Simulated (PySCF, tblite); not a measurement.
# C₃H₆BF: Lewis adducts

Aim: compute the Lewis adducts of C₃H₆BF (`FBC1CC1`).

Programs: tblite 0.8.0 and PySCF 2.14.0, with routines of our own; each step states its level. All values are computed. Atoms count from 0.

## (1) The system as given

11 atoms, charge 0, multiplicity 1; geometry from: start built from the parent or by distance geometry.

## (2) Relaxing the molecule with GFN2-xTB

Job settings and geometry (Å):

```
{"job": {"kind": "relax", "xc": "GFN2-xTB", "basis": "xTB"}, "charge": 0, "multiplicity": 1}
F      2.613500     0.431200     0.184000
B      1.506200    -0.511200     0.226100
C      0.062700    -0.047000     0.634300
C     -1.049500    -0.463800    -0.352400
C     -0.570100     0.958500    -0.325300
H      1.732200    -1.672200     0.098500
H     -0.267100     0.090100     1.678400
H     -2.034100    -0.606600     0.139700
H     -0.715200    -1.067200    -1.224000
H      0.024700     1.224900    -1.228700
H     -1.292400     1.668600     0.117600
```

The run is started by

```console
OMP_NUM_THREADS=1 python redox_run.py task.json out
```

This one command runs all jobs of the session in turn.

The program printed:

```text
step      E/eV     max force
  0    -420.08840    3.429
  1    -420.40385    2.072
  2    -420.51203    3.375
  3    -420.59809    0.619
  4    -420.62439    0.351
  5    -420.64477    0.265
  6    -420.65310    0.260
  7    -420.66326    0.193
  8    -420.66622    0.139
  9    -420.66788    0.092
 10    -420.66895    0.117
 11    -420.67005    0.110
 12    -420.67107    0.073
 13    -420.67214    0.098
 14    -420.67321    0.112
 15    -420.67438    0.103
 16    -420.67581    0.109
 17    -420.67747    0.109
 18    -420.67895    0.102
 19    -420.67991    0.074
 20    -420.68043    0.062
 21    -420.68084    0.059
 22    -420.68119    0.046
 23    -420.68139    0.037
 24    -420.68151    0.030
 25    -420.68164    0.033
 26    -420.68183    0.036
 27    -420.68200    0.028
 28    -420.68210    0.022
 29    -420.68215    0.023
 30    -420.68220    0.023
 31    -420.68229    0.026
 32    -420.68244    0.038
 33    -420.68269    0.048
 34    -420.68317    0.084
 35    -420.68416    0.139
 36    -420.68521    0.235
 37    -420.68758    0.159
 38    -420.69355    0.257
 39    -420.69883    0.298
 40    -420.69651    0.690
 41    -420.70945    0.278
 42    -420.71791    0.227
 43    -420.74583    0.507
 44    -420.75918    0.523
 45    -420.77213    0.413
 46    -420.77986    0.372
 47    -420.76975    1.444
 48    -420.79713    0.317
 49    -420.80449    0.327
 50    -420.81931    0.979
 51    -420.83175    0.382
 52    -420.83980    0.258
 53    -420.84561    0.928
 54    -420.85742    0.121
 55    -420.86094    0.113
 56    -420.86364    0.350
 57    -420.86615    0.119
 58    -420.86824    0.099
 59    -420.87037    0.070
 60    -420.87099    0.067
 61    -420.87143    0.066
 62    -420.87197    0.057
 63    -420.87243    0.043
 64    -420.87271    0.045
 65    -420.87296    0.038
 66    -420.87320    0.041
 67    -420.87349    0.073
 68    -420.87387    0.089
 69    -420.87435    0.078
 70    -420.87482    0.053
 71    -420.87521    0.050
 72    -420.87555    0.049
 73    -420.87591    0.064
 74    -420.87621    0.047
 75    -420.87637    0.023
 76    -420.87642    0.013
 77    -420.87644    0.008
```

Along the way: (not every step is listed)

```
step  energy from step 0 (eV)  largest force (eV/Å)
   0                   0.0000                3.4293
   1                  -0.3154                2.0717
   2                  -0.4236                3.3755
   3                  -0.5097                0.6194
   4                  -0.5360                0.3511
   5                  -0.5564                0.2650
   6                  -0.5647                0.2601
   7                  -0.5749                0.1927
   8                  -0.5778                0.1393
  14                  -0.5848                0.1118
  20                  -0.5920                0.0616
  26                  -0.5934                0.0362
  32                  -0.5940                0.0381
  38                  -0.6052                0.2572
  44                  -0.6708                0.5228
  50                  -0.7309                0.9792
  56                  -0.7752                0.3503
  62                  -0.7836                0.0574
  68                  -0.7855                0.0894
  72                  -0.7871                0.0489
  73                  -0.7875                0.0637
  74                  -0.7878                0.0469
  75                  -0.7880                0.0228
  76                  -0.7880                0.0128
  77                  -0.7880                0.0075
```

Close pairs (by a distance rule), those that changed most:

```
  bond  before (Å)  after (Å)  change (Å)
 F0–B1       1.455      1.321      -0.134
 C4–H9       1.114      1.079      -0.035
 C3–H8       1.112      1.079      -0.033
 C3–H7       1.110      1.079      -0.031
C4–H10       1.105      1.079      -0.026
 B1–C2       1.570      1.545      -0.025
 C2–C3       1.544      1.520      -0.024
 C3–C4       1.501      1.480      -0.021
```

The final coordinates are the input of the step that follows.

## (3) Infrared spectrum with GFN2-xTB

Job settings and geometry (Å):

```
{"job": {"kind": "ir", "xc": "GFN2-xTB", "basis": "xTB"}, "charge": 0, "multiplicity": 1}
F      2.435189    -0.470173     1.230387
B      1.552766    -0.424064     0.248324
C      0.126966     0.093317     0.542356
C     -1.070735    -0.501625    -0.180618
C     -0.639367     0.873977    -0.514109
H      1.926255    -0.790504    -0.803864
H     -0.077620     0.402401     1.562015
H     -1.973046    -0.640290     0.394744
H     -0.881930    -1.287129    -0.895711
H     -0.151720     1.042869    -1.461858
H     -1.235910     1.706562    -0.173593
```

The program printed:

```text
mode    cm-1     km/mol
  1      92.2      0.24
  2     237.3      2.16
  3     259.5      0.78
  4     396.6      5.84
  5     737.3    102.68
  6     794.2      0.98
  7     864.1     15.53
  8     870.3     18.97
  9     910.0      2.70
 10     994.9     31.44
 11    1054.5     21.36
 12    1062.7     29.10
 13    1067.4      0.92
 14    1100.9     25.85
 15    1112.9      0.73
 16    1161.5      0.17
 17    1218.8    161.49
 18    1271.5    145.53
 19    1373.1    178.14
 20    1436.3      0.00
 21    1483.8     10.16
 22    2604.3    133.99
 23    3040.8     31.24
 24    3089.7     17.37
 25    3091.9     13.04
 26    3096.0     14.82
 27    3113.2     62.46
ZPE 224.514  H(298)-E 241.345  G(298)-E 149.728 kJ/mol  S 307.28 J/(mol K)
```

The strongest bands and the atoms that carry them (share of the mass-weighted mode):

```
cm⁻¹  km/mol                                atoms
 737   102.7                     H5 53 %, B1 37 %
 995    31.4   C2 30 %, C3 18 %, C4 18 %, H5 18 %
1219   161.5            H6 37 %, B1 31 %, F0 13 %
1272   145.5   B1 23 %, H6 14 %, C3 13 %, C4 13 %
1373   178.1            C2 35 %, B1 16 %, H6 12 %
2604   134.0                              H5 92 %
3041    31.2                              H6 91 %
3113    62.5  H8 31 %, H9 23 %, H7 19 %, H10 15 %
```

## (4) Geometry optimisation at PBE0-D3(BJ)/def2-SVP

Settings changed since step 3:

```diff
@@ -1,2 +1,2 @@
-{"job": {"kind": "ir", "xc": "GFN2-xTB", "basis": "xTB"}, "charge": 0, "multiplicity": 1}
+{"job": {"xc": "PBE0", "basis": "def2-SVP", "d3": "d3bj", "grid": 1, "kind": "geom"}, "charge": 0, "multiplicity": 1}
 F      2.435189    -0.470173     1.230387
```

The program printed:

```text
step   0  E = -242.19915552  max force = 0.018383
step   1  E = -242.20099562  max force = 0.002056
step   2  E = -242.20103197  max force = 0.000544
step   3  E = -242.20103498  max force = 0.000124
optimisation converged
```

Wall time 19 s (1 thread of Intel Xeon at 2.70GHz, shared host).

Step by step:

```
step  energy from step 0 (eV)  largest force component (eV/Å)
   0                   0.0000                          0.9453
   1                  -0.0501                          0.1057
   2                  -0.0511                          0.0280
   3                  -0.0511                          0.0064
```

Close pairs (by a distance rule), those that changed most:

```
  bond  before (Å)  after (Å)  change (Å)
 B1–H5       1.175      1.215      +0.040
 C3–H8       1.079      1.094      +0.015
 C4–H9       1.079      1.094      +0.014
 C3–H7       1.079      1.093      +0.014
C4–H10       1.079      1.093      +0.013
 C2–H6       1.085      1.095      +0.010
 B1–C2       1.545      1.536      -0.009
 F0–B1       1.321      1.326      +0.005
```

Where it ended (Å):

```xyz
11

F     2.5074   -0.3965    1.1238
B     1.5412   -0.3640    0.2166
C     0.1278    0.1125    0.5822
C    -1.0392   -0.5398   -0.1475
C    -0.6600    0.8448   -0.4969
H     1.8264   -0.7264   -0.9078
H    -0.0655    0.4261    1.6132
H    -1.9475   -0.7032    0.4376
H    -0.8119   -1.3396   -0.8580
H    -0.1641    1.0254   -1.4548
H    -1.2987    1.6649   -0.1599
```

```
                         at the end point                 value
  point group (found at 0.08 Å tolerance)                    Cs
rotational constants (GHz, main isotopes)  15.540, 2.763, 2.668
                        dipole moment (D)                  1.70
```

## (5) Relaxing the molecule with GFN2-xTB

This step treats C₂H₆O, `COC`.

Job settings and geometry (Å):

```
{"job": {"kind": "relax", "xc": "GFN2-xTB", "basis": "xTB"}, "charge": 0, "multiplicity": 1}
O      0.089300    -0.192800    -0.814700
C      1.105200    -0.199700     0.085000
C     -1.078200     0.181400    -0.123000
H      2.090200    -0.480800    -0.352200
H      1.198000     0.834900     0.499000
H      0.855800    -0.918900     0.922100
H     -1.333000    -0.530800     0.681600
H     -1.898200     0.138300    -0.872400
H     -1.002100     1.180300     0.351400
```

The program printed:

```text
step      E/eV     max force
  0    -309.71701    2.130
  1    -309.80005    0.517
  2    -309.81837    0.433
  3    -309.84221    0.448
  4    -309.85748    0.458
  5    -309.87062    0.275
  6    -309.87541    0.179
  7    -309.87903    0.172
  8    -309.88254    0.221
  9    -309.88686    0.237
 10    -309.89040    0.165
 11    -309.89274    0.124
 12    -309.89439    0.133
 13    -309.89598    0.127
 14    -309.89702    0.078
 15    -309.89734    0.036
 16    -309.89741    0.016
 17    -309.89743    0.016
 18    -309.89744    0.009
```

Step by step:

```
step  energy from step 0 (eV)  largest force (eV/Å)
   0                   0.0000                2.1305
   1                  -0.0830                0.5167
   2                  -0.1014                0.4328
   3                  -0.1252                0.4478
   4                  -0.1405                0.4583
   5                  -0.1536                0.2746
   6                  -0.1584                0.1791
   7                  -0.1620                0.1724
   8                  -0.1655                0.2209
   9                  -0.1698                0.2375
  10                  -0.1734                0.1652
  11                  -0.1757                0.1240
  12                  -0.1774                0.1334
  13                  -0.1790                0.1270
  14                  -0.1800                0.0780
  15                  -0.1803                0.0357
  16                  -0.1804                0.0159
  17                  -0.1804                0.0162
  18                  -0.1804                0.0086
```

Distances of close pairs at the start and the end, largest changes first:

```
 bond  before (Å)  after (Å)  change (Å)
O0–C1       1.357      1.404      +0.047
C1–H5       1.131      1.098      -0.034
C1–H3       1.114      1.088      -0.026
C2–H7       1.112      1.088      -0.024
C1–H4       1.118      1.098      -0.020
C2–H8       1.108      1.098      -0.011
C2–H6       1.104      1.098      -0.007
O0–C2       1.408      1.404      -0.004
```

The end geometry stands in the next job.

## (6) Harmonic vibrations with GFN2-xTB

Job settings and geometry (Å):

```
{"job": {"kind": "ir", "xc": "GFN2-xTB", "basis": "xTB"}, "charge": 0, "multiplicity": 1}
O      0.068176    -0.184609    -0.753435
C      1.153124    -0.191823     0.137147
C     -1.140352     0.175222    -0.137004
H      2.027479    -0.491169    -0.436924
H      1.321659     0.803670     0.568131
H      0.992264    -0.904872     0.956100
H     -1.406854    -0.531354     0.659788
H     -1.904926     0.153571    -0.910716
H     -1.083446     1.183350     0.293792
```

The program printed:

```text
mode    cm-1     km/mol
  1     211.1      0.00
  2     248.6      7.86
  3     413.5      3.36
  4     958.5     39.16
  5    1078.5     10.34
  6    1122.6      0.00
  7    1130.3     70.10
  8    1152.6     10.58
  9    1227.0     11.09
 10    1406.2      1.96
 11    1410.6      0.34
 12    1468.3      0.00
 13    1473.1     10.48
 14    1488.2      6.74
 15    1495.3      0.66
 16    2887.6    127.80
 17    2888.7      2.31
 18    2909.5     25.02
 19    2915.8     82.68
 20    3031.6     10.38
 21    3031.8     30.43
ZPE 203.062  H(298)-E 216.955  G(298)-E 138.065 kJ/mol  S 264.60 J/(mol K)
```

Which atoms move in the most intense modes:

```
cm⁻¹  km/mol                               atoms
 958    39.2  C1 28 %, C2 28 %, O0 20 %, H3 12 %
1130    70.1           O0 53 %, C2 19 %, C1 19 %
1153    10.6  H6 17 %, H8 17 %, H4 17 %, H5 17 %
1227    11.1  O0 22 %, H7 15 %, H3 15 %, C2 13 %
2888   127.8  H6 29 %, H8 29 %, H4 17 %, H5 16 %
2910    25.0  H8 25 %, H6 25 %, H5 23 %, H4 22 %
2916    82.7  H5 26 %, H4 25 %, H8 23 %, H6 23 %
3032    30.4                    H3 61 %, H7 33 %
```

## (7) Optimising the geometry at PBE0-D3(BJ)/def2-SVP

This step treats C2H6O, `COC`.

Settings changed since step 6:

```diff
@@ -1,2 +1,2 @@
-{"job": {"kind": "ir", "xc": "GFN2-xTB", "basis": "xTB"}, "charge": 0, "multiplicity": 1}
+{"job": {"xc": "PBE0", "basis": "def2-SVP", "d3": "d3bj", "grid": 1, "kind": "geom"}, "charge": 0, "multiplicity": 1}
 O      0.068176    -0.184609    -0.753435
```

The program printed:

```text
step   0  E = -154.72828573  max force = 0.016315
step   1  E = -154.72909551  max force = 0.003255
step   2  E = -154.72912577  max force = 0.000198
step   3  E = -154.72913050  max force = 0.000315
optimisation converged
```

It took 8.9 s on 1 thread of Intel Xeon at 2.70GHz, shared host.

Step by step:

```
step  energy from step 0 (eV)  largest force component (eV/Å)
   0                   0.0000                          0.8390
   1                  -0.0220                          0.1674
   2                  -0.0229                          0.0102
   3                  -0.0230                          0.0162
```

Close pairs (by a distance rule), those that changed most:

```
 bond  before (Å)  after (Å)  change (Å)
O0–C1       1.404      1.391      -0.013
O0–C2       1.404      1.391      -0.013
C2–H6       1.098      1.109      +0.012
C1–H5       1.098      1.109      +0.012
C2–H8       1.098      1.109      +0.012
C1–H4       1.098      1.109      +0.012
C1–H3       1.088      1.099      +0.011
C2–H7       1.088      1.099      +0.011
```

Final coordinates:

```
atom    x (Å)    y (Å)    z (Å)
  O0   0.0909  -0.1829  -0.7518
  C1   1.1418  -0.1969   0.1590
  C2  -1.1241   0.1755  -0.1769
  H3   2.0540  -0.4917  -0.3787
  H4   1.3118   0.7991   0.6169
  H5   0.9720  -0.9202   0.9828
  H6  -1.4287  -0.5258   0.6270
  H7  -1.8929   0.1576  -0.9621
  H8  -1.0948   1.1943   0.2612
```

```
                         at the end point                  value
  point group (found at 0.08 Å tolerance)                    C2v
rotational constants (GHz, main isotopes)  39.937, 10.131, 9.012
                        dipole moment (D)                   1.25
```

## (8) Single point (C₃H₆BF): M06-2X/ma-def2-SVP

Geometry: PBE0-D3(BJ)/def2-SVP.

Job settings and geometry (Å):

```
{"job": {"kind": "sp", "xc": "M06-2X", "basis": "ma-def2-SVP", "grid": 3}, "charge": 0, "multiplicity": 1}
F      2.507416    -0.396500     1.123839
B      1.541155    -0.363970     0.216568
C      0.127789     0.112528     0.582160
C     -1.039178    -0.539788    -0.147491
C     -0.660006     0.844788    -0.496925
H      1.826386    -0.726357    -0.907780
H     -0.065522     0.426096     1.613163
H     -1.947471    -0.703209     0.437635
H     -0.811929    -1.339568    -0.857991
H     -0.164103     1.025374    -1.454801
H     -1.298693     1.664936    -0.159906
```

The program printed:

```text
coarse grid: 40856 points
cycle   1  E = -242.3362520924  dE =  6.986e-01  |g| = 3.932e-01  |ddm| = 3.452e+00
cycle   2  E = -242.3436196142  dE = -7.368e-03  |g| = 4.136e-01  |ddm| = 6.504e-01
cycle   3  E = -242.3708327101  dE = -2.721e-02  |g| = 3.869e-02  |ddm| = 2.923e-01
cycle   4  E = -242.3711062012  dE = -2.735e-04  |g| = 1.743e-02  |ddm| = 5.200e-02
cycle   5  E = -242.3711789437  dE = -7.274e-05  |g| = 4.090e-03  |ddm| = 2.197e-02
cycle   6  E = -242.3711833354  dE = -4.392e-06  |g| = 4.035e-04  |ddm| = 5.504e-03
final grid: 129512 points
cycle   7  E = -242.3708734706  dE = -3.279e-06  |g| = 1.178e-03  |ddm| = 1.253e-02
cycle   8  E = -242.3708735511  dE = -8.052e-08  |g| = 1.133e-03  |ddm| = 2.854e-03
cycle   9  E = -242.3708738769  dE = -3.258e-07  |g| = 6.301e-05  |ddm| = 1.243e-03
cycle  10  E = -242.3708738789  dE = -1.958e-09  |g| = 2.649e-05  |ddm| = 1.984e-04
converged SCF energy = -242.3708738789
```

Run time: 15 s. Hardware: 1 thread of Intel Xeon at 2.70GHz, shared host.

## (9) Optimising the geometry with GFN2-xTB

This step treats C₃H₇BF−, `F[BH2-]C1CC1`.

Job settings and geometry (Å):

```
{"job": {"kind": "relax", "xc": "GFN2-xTB", "basis": "xTB"}, "charge": -1, "multiplicity": 1}
F      2.523700    -0.402600     1.118600
B      1.530400    -0.355300     0.193600
C      0.145200     0.104900     0.585400
C     -1.041700    -0.525200    -0.168100
C     -0.663200     0.840900    -0.485600
H      1.815400    -0.728100    -0.916600
H     -0.065100     0.431900     1.602200
H     -1.936000    -0.694200     0.442700
H     -0.802900    -1.346400    -0.859200
H     -0.173500     1.022700    -1.449500
H     -1.305600     1.661000    -0.166800
H      1.256100    -1.468500     0.665600
```

The program printed:

```text
step      E/eV     max force
  0    -438.03269    5.718
  1    -439.09388    3.723
  2    -439.77439    2.060
  3    -439.97866    1.534
  4    -440.11320    1.093
  5    -440.17680    0.857
  6    -440.22705    0.666
  7    -440.24889    0.574
  8    -440.26943    0.377
  9    -440.28266    0.314
 10    -440.29128    0.268
 11    -440.30214    0.453
 12    -440.31225    0.444
 13    -440.32116    0.263
 14    -440.32834    0.219
 15    -440.33401    0.203
 16    -440.33955    0.278
 17    -440.34502    0.212
 18    -440.34983    0.218
 19    -440.35501    0.198
 20    -440.36059    0.266
 21    -440.36486    0.230
 22    -440.36703    0.098
 23    -440.36803    0.088
 24    -440.36897    0.105
 25    -440.37023    0.147
 26    -440.37129    0.110
 27    -440.37181    0.046
 28    -440.37201    0.034
 29    -440.37215    0.042
 30    -440.37225    0.034
 31    -440.37231    0.014
 32    -440.37233    0.010
```

Along the way:

```
step  energy from step 0 (eV)  largest force (eV/Å)
   0                   0.0000                5.7185
   1                  -1.0612                3.7233
   2                  -1.7417                2.0601
   3                  -1.9460                1.5343
   4                  -2.0805                1.0932
   5                  -2.1441                0.8567
   6                  -2.1944                0.6657
   7                  -2.2162                0.5744
   8                  -2.2367                0.3770
   9                  -2.2500                0.3142
  10                  -2.2586                0.2681
  11                  -2.2695                0.4528
  12                  -2.2796                0.4436
  13                  -2.2885                0.2626
  14                  -2.2957                0.2186
  15                  -2.3013                0.2029
  16                  -2.3069                0.2781
  17                  -2.3123                0.2116
  18                  -2.3171                0.2183
  19                  -2.3223                0.1984
  20                  -2.3279                0.2660
  21                  -2.3322                0.2302
  22                  -2.3343                0.0976
  23                  -2.3353                0.0883
  24                  -2.3363                0.1049
  25                  -2.3375                0.1472
  26                  -2.3386                0.1100
  27                  -2.3391                0.0456
  28                  -2.3393                0.0342
  29                  -2.3395                0.0419
  30                  -2.3396                0.0343
  31                  -2.3396                0.0144
  32                  -2.3396                0.0097
```

Distances of close pairs at the start and the end, largest changes first:

```
  bond  before (Å)  after (Å)  change (Å)
 B1–C2       1.511      1.637      +0.126
 F0–B1       1.358      1.452      +0.094
 C3–C4       1.453      1.498      +0.046
 C2–C3       1.541      1.500      -0.041
 C2–C4       1.530      1.501      -0.029
 C3–H8       1.100      1.082      -0.017
 B1–H5       1.205      1.221      +0.016
B1–H11       1.240      1.225      -0.015
```

The next job starts from the end point, and lists it.

(Part 1 of 4 ends here.)
